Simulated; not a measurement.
# C₄H₇NSi, SMILES C/C([SiH3])=C/C#N: a geometry optimisation

Program: an electronic-structure code, Python API.

Run as a notebook:

In [1]:
```python
import itertools
import warnings

import dft as az
from ase.data import atomic_numbers, covalent_radii
import numpy as np
```

In [2]:
```python
GEOMETRY = """
C    -1.64830    0.07240    0.49660
C    -0.21580    0.15750    0.03310
Si    0.71410   -1.46620    0.09400
C     0.30940    1.32910   -0.38250
C     1.64620    1.52040   -0.83910
N     2.73310    1.67850   -1.21090
H    -1.70510   -0.26220    1.53860
H    -2.15100    1.04490    0.44320
H    -2.22280   -0.62120   -0.12770
H     1.87270   -1.33050    1.00850
H     1.16380   -1.82210   -1.27280
H    -0.19140   -2.52560    0.60360
H    -0.30490    2.22490   -0.38460
"""
```

In [3]:
```python
warnings.simplefilter("ignore", az.DeckWarning)
```

In [4]:
```python
system = az.Crystal.molecule()
for line in GEOMETRY.strip().splitlines():
    symbol, *xyz = line.split()
    system = system.atom(symbol, [float(v) for v in xyz])
```

In [5]:
```python
setup = (
    system.calculation()
    .basis(gaussian="cc-pVDZ")
    .functional("B3LYP")
)
symbols = [site.symbol for site in system.cartesian_sites]
start = np.array([site.position_ang for site in system.cartesian_sites], dtype=float)
def progress(event):
    if event["event"] == "relax_step":
        row = event["data"]
        print(f"step {row['step']:3d}  E = {row['lagrangian_ev']:.6f} eV  largest force component {row['allowed_force_max_ev_ang']:.4f} eV/A")
```

In [6]:
```python
report = setup.relax(force_tolerance=0.02).session().plan().execute(on_event=progress).report
end = np.array(report["positions_ang"])

print("reference energy %16.6f eV" % report["reference_energy_ev"])
print("total energy     %16.6f eV" % report["free_energy_ev"])
print("occupied orbitals outside the frozen core (up, down):", report["n_occupied"], " frozen:", report["n_frozen"], " virtual:", report["n_virtual"])

# pairs closer than 1.2 times the sum of covalent radii, before or after
radius = [covalent_radii[atomic_numbers[s]] for s in symbols]
span = lambda where, i, j: np.linalg.norm(where[i] - where[j])
bonded = [(i, j) for i, j in itertools.combinations(range(len(symbols)), 2) if min(span(start, i, j), span(end, i, j)) < 1.2 * (radius[i] + radius[j])]
print("pair        before    after (A)")
for i, j in bonded:
    print(f"{symbols[i]}{i}-{symbols[j]}{j}".ljust(10), f"{span(start, i, j):8.4f} {span(end, i, j):8.4f}")
```
```text
step   1  E = -13629.275122 eV  largest force component 0.6662 eV/A
step   2  E = -13629.325191 eV  largest force component 0.2327 eV/A
step   3  E = -13629.331265 eV  largest force component 0.0728 eV/A
step   4  E = -13629.332315 eV  largest force component 0.0206 eV/A
step   5  E = -13629.332513 eV  largest force component 0.0118 eV/A
reference energy    -13629.332782 eV
total energy        -13629.332782 eV
occupied orbitals outside the frozen core (up, down): [26, 26]  frozen: 0  virtual: [97, 97]
pair        before    after (A)
C0-C1        1.5080   1.5072
C0-H6        1.0959   1.1042
C0-H7        1.0960   1.1015
C0-H8        1.0958   1.1042
C1-Si2       1.8721   1.9142
C1-C3        1.3495   1.3523
Si2-H9       1.4823   1.4932
Si2-H10      1.4822   1.4932
Si2-H11      1.4839   1.4956
C3-C4        1.4255   1.4317
C3-H12       1.0862   1.0967
C4-N5        1.1596   1.1656
```

In [7]:
```python
charges = report["charge_distribution"]
print("dipole moment", round(4.803205 * float(np.linalg.norm(charges["dipole_moment_e_ang"])), 3), "D")
print("Mulliken:", [(s, round(q, 3)) for s, q in zip(symbols, charges["mulliken_charges_e"])])
with open("c4h7nsi_opt.xyz", "w") as handle:
    handle.write(f"{len(symbols)}\nrelaxed C4H7NSi\n")
    handle.writelines(f"{s:2s} {x:11.6f} {y:11.6f} {z:11.6f}\n" for s, (x, y, z) in zip(symbols, end))
```
```text
dipole moment 4.174 D
Mulliken: [('C', 0.04), ('C', -0.192), ('Si', 0.302), ('C', 0.049), ('C', -0.081), ('N', -0.102), ('H', 0.05), ('H', 0.025), ('H', 0.05), ('H', -0.045), ('H', -0.045), ('H', -0.072), ('H', 0.021)]
```

`c4h7nsi_opt.xyz`, as written:
```text
13
relaxed C4H7NSi
C    -1.691810    0.108487    0.502371
C    -0.256502    0.159525    0.045394
Si    0.767820   -1.457307    0.075383
C     0.281698    1.327418   -0.373148
C     1.634843    1.458392   -0.822084
N     2.735427    1.571878   -1.188724
H    -1.760020   -0.252581    1.543678
H    -2.181739    1.093224    0.442604
H    -2.272418   -0.607596   -0.105460
H     1.943655   -1.308283    0.983642
H     1.233728   -1.800521   -1.301159
H    -0.124466   -2.543309    0.586606
H    -0.310216    2.250573   -0.389103
```

Total energies depend on the basis set; only differences at equal settings carry meaning. The end point is the stationary point reached from this start; no frequency run checks that it is a minimum, and the basis set is modest. b3lyp holds the VWN-RPA fit, as in Gaussian; the form of ORCA and Turbomole is b3lyp5. Timing: 48 s on 1 thread of Arm Neoverse V1 (shared host), peak memory 0.37 GiB.
